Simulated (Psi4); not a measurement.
# SnH3 (SMILES [SnH3]) at UPBE/def2-TZVP (core potential, sweep point 6)

What is the vertical ionisation energy of SnH3 at UPBE/def2-TZVP (core potential, sweep point 6)? 

The calculation is run with Psi4 1.11.

4 further runs of the same task are left out: 4 set aside as unsound or not needed.

### Step 1. The molecule

The species is SnH3 (4 atoms), meant as a doublet with charge 0. As SMILES, `[SnH3]`. Geometry: relaxed at PBE0-D4/def2-TZVP.

Bond lengths: Sn1–H2 1.715 Å, Sn1–H3 1.715 Å, Sn1–H4 1.715 Å. Angles: H2–Sn1–H3 109.6°, H2–Sn1–H4 109.6°, H3–Sn1–H4 109.6°.

### Step 2. The energy at UPBE/def2-TZVP (core potential, sweep point 6)

The input, h3sn.inp:

```
memory 1.6 GB

molecule molecule1 {
  0 2
  Sn     0.280200    -0.211600    -0.271700
  H      1.055200     0.011000     1.241700
  H     -1.125000    -1.172200    -0.064000
  H     -0.154900     1.312500    -0.926300
  units angstrom
  symmetry c1
}

set {
  reference            uks
  puream               true
  scf_type             pk
  dft_radial_points    99
  dft_spherical_points 590
  d_convergence        1e-08
  e_convergence        1e-08
  maxiter              150
}

energy_value, wavefunction = energy("pbe/def2-TZVP", return_wfn=True)
print_variables()
```

Started as:

```bash
$ psi4 -n 1 h3sn.inp h3sn.out
```

h3sn.out:

```text
[...]
    !!!  WARNING: ECP capability is in beta. Please check occupations closely.  !!!
[...]
  Running in c1 symmetry.
[...]
  Nuclear repulsion =   20.933398960836097
[...]
  Multiplicity = 2
[...]
  Nalpha       = 13
  Nbeta        = 12
[...]
    Number of basis functions: 68
[...]
 WARNING: Atomic UHF is not converging! Try casting from a smaller basis or call Rob at CCMST.
   -------------------------
[...]
   @UKS iter   1:  -215.81989075528779   -9.53770e-01   9.68276e-03 ADIIS/DIIS
[...]
   @UKS iter  11:  -216.02694865371876   -2.04636e-12   2.97501e-09 DIIS
[...]
   @S^2 Observed:                7.512243991E-01
[...]
    Orbital Energies [Eh]
    ---------------------
    Alpha Occupied:
       1A     -4.893531     2A     -3.276796     3A     -3.271717
       4A     -3.271717     5A     -0.939172     6A     -0.939171
       7A     -0.938975     8A     -0.934216     9A     -0.934216
      10A     -0.468531    11A     -0.296373    12A     -0.296371
      13A     -0.188593
    Alpha Virtual:
      14A     -0.014599    15A     -0.002610    16A     -0.002607
      17A      0.074760    18A      0.074761    19A      0.078468
      20A      0.116364    21A      0.128542    22A      0.128542
      23A      0.228584    24A      0.269018    25A      0.269019
[...]
  @UKS Final Energy:  -216.02694865371876
   => Energetics <=
    Nuclear Repulsion Energy =             20.9333989608360973
    One-Electron Energy =                -419.5535588704885299
    Two-Electron Energy =                 201.6698726726949644
    DFT Exchange-Correlation Energy =     -19.0766614167612687
    Empirical Dispersion Energy =           0.0000000000000000
    VV10 Nonlocal Energy =                  0.0000000000000000
    Total Energy =                       -216.0269486537187618
[...]
 Multipole Moments:
 ------------------------------------------------------------------------------------
     Multipole            Electronic (a.u.)      Nuclear  (a.u.)        Total (a.u.)
 ------------------------------------------------------------------------------------
 L = 1.  Multiply by 2.5417464519 to convert [e a0] to [Debye]
 Dipole X            :          1.6681676           -1.6005023            0.0676653
 Dipole Y            :         -1.2309985            1.1810334           -0.0499651
 Dipole Z            :         -1.6700457            1.6023052           -0.0677405
 Magnitude           :                                                    0.1079994
[...]
```

Wall time 9.6 s (1 thread of Intel Xeon Platinum 8488C (Sapphire Rapids), shared host); peak memory 0.66 GiB.

### Step 3. The singlet cation, same level

The input, h3sn.inp:

```
memory 1.6 GB

molecule system {
  1 1
  Sn     0.280200    -0.211600    -0.271700
  H      1.055200     0.011000     1.241700
  H     -1.125000    -1.172200    -0.064000
  H     -0.154900     1.312500    -0.926300
  symmetry c1
}

set basis def2-TZVP
set puream true
set scf_type pk
set dft_radial_points 99
set dft_spherical_points 590
set d_convergence 1e-08
set e_convergence 1e-08

energy('pbe')
```

Started as:

```bash
$ psi4 -i h3sn.inp -o h3sn.out -n 1
```

h3sn.out:

```text
[...]
    !!!  WARNING: ECP capability is in beta. Please check occupations closely.  !!!
[...]
  Running in c1 symmetry.
[...]
  Nuclear repulsion =   20.933398960836097
[...]
  Multiplicity = 1
[...]
  Nalpha       = 12
  Nbeta        = 12
[...]
    Number of basis functions: 68
[...]
 WARNING: Atomic UHF is not converging! Try casting from a smaller basis or call Rob at CCMST.
   -------------------------
[...]
   @RKS iter   1:  -215.61167338263277   -7.45552e-01   7.97640e-03 ADIIS/DIIS
[...]
   @RKS iter  10:  -215.72106075785345   -4.32010e-12   2.99556e-09 DIIS
[...]
    Orbital Energies [Eh]
    ---------------------
    Doubly Occupied:
       1A     -5.182841     2A     -3.573837     3A     -3.556911
       4A     -3.556911     5A     -1.232192     6A     -1.228666
       7A     -1.228665     8A     -1.215997     9A     -1.215996
      10A     -0.721097    11A     -0.535317    12A     -0.535315
[...]
  @RKS Final Energy:  -215.72106075785345
   => Energetics <=
    Nuclear Repulsion Energy =             20.9333989608360973
    One-Electron Energy =                -412.6023073626589621
    Two-Electron Energy =                 194.7736558640979183
    DFT Exchange-Correlation Energy =     -18.8258082201284900
    Empirical Dispersion Energy =           0.0000000000000000
    VV10 Nonlocal Energy =                  0.0000000000000000
    Total Energy =                       -215.7210607578534507
[...]
 Multipole Moments:
 ------------------------------------------------------------------------------------
     Multipole            Electronic (a.u.)      Nuclear  (a.u.)        Total (a.u.)
 ------------------------------------------------------------------------------------
 L = 1.  Multiply by 2.5417464519 to convert [e a0] to [Debye]
 Dipole X            :          1.7874022           -1.6005023            0.1868998
 Dipole Y            :         -1.3189452            1.1810334           -0.1379118
 Dipole Z            :         -1.7894190            1.6023052           -0.1871138
 Magnitude           :                                                    0.2982663
[...]
```

It took 7.5 s on 1 thread of Intel Xeon Platinum 8488C (Sapphire Rapids), shared host; peak memory 0.66 GiB.

### Step 4. Results

At UPBE/def2-TZVP (core potential, sweep point 6):

| quantity | value |
| --- | --- |
| doublet SnH3: total energy | -216.02695 Eh |
| doublet SnH3: dipole moment | 0.27 D |
| doublet SnH3: HOMO energy (highest over α and β) | -5.13 eV |
| doublet SnH3: LUMO energy (lowest over α and β) | -3.96 eV |
| doublet SnH3: ⟨S²⟩ | 0.751 |
| singlet cation: total energy | -215.72106 Eh |
| singlet cation: HOMO energy | -14.57 eV |
| singlet cation: LUMO energy | -11.49 eV |
| singlet cation: HOMO–LUMO gap | 3.07 eV |
| vertical ionisation energy (to the singlet cation) | 8.324 eV |

In words: The vertical ionisation energy comes to 8.32 eV (192 kcal/mol). Only the singlet of the ionised species was computed; a triplet could lie lower.
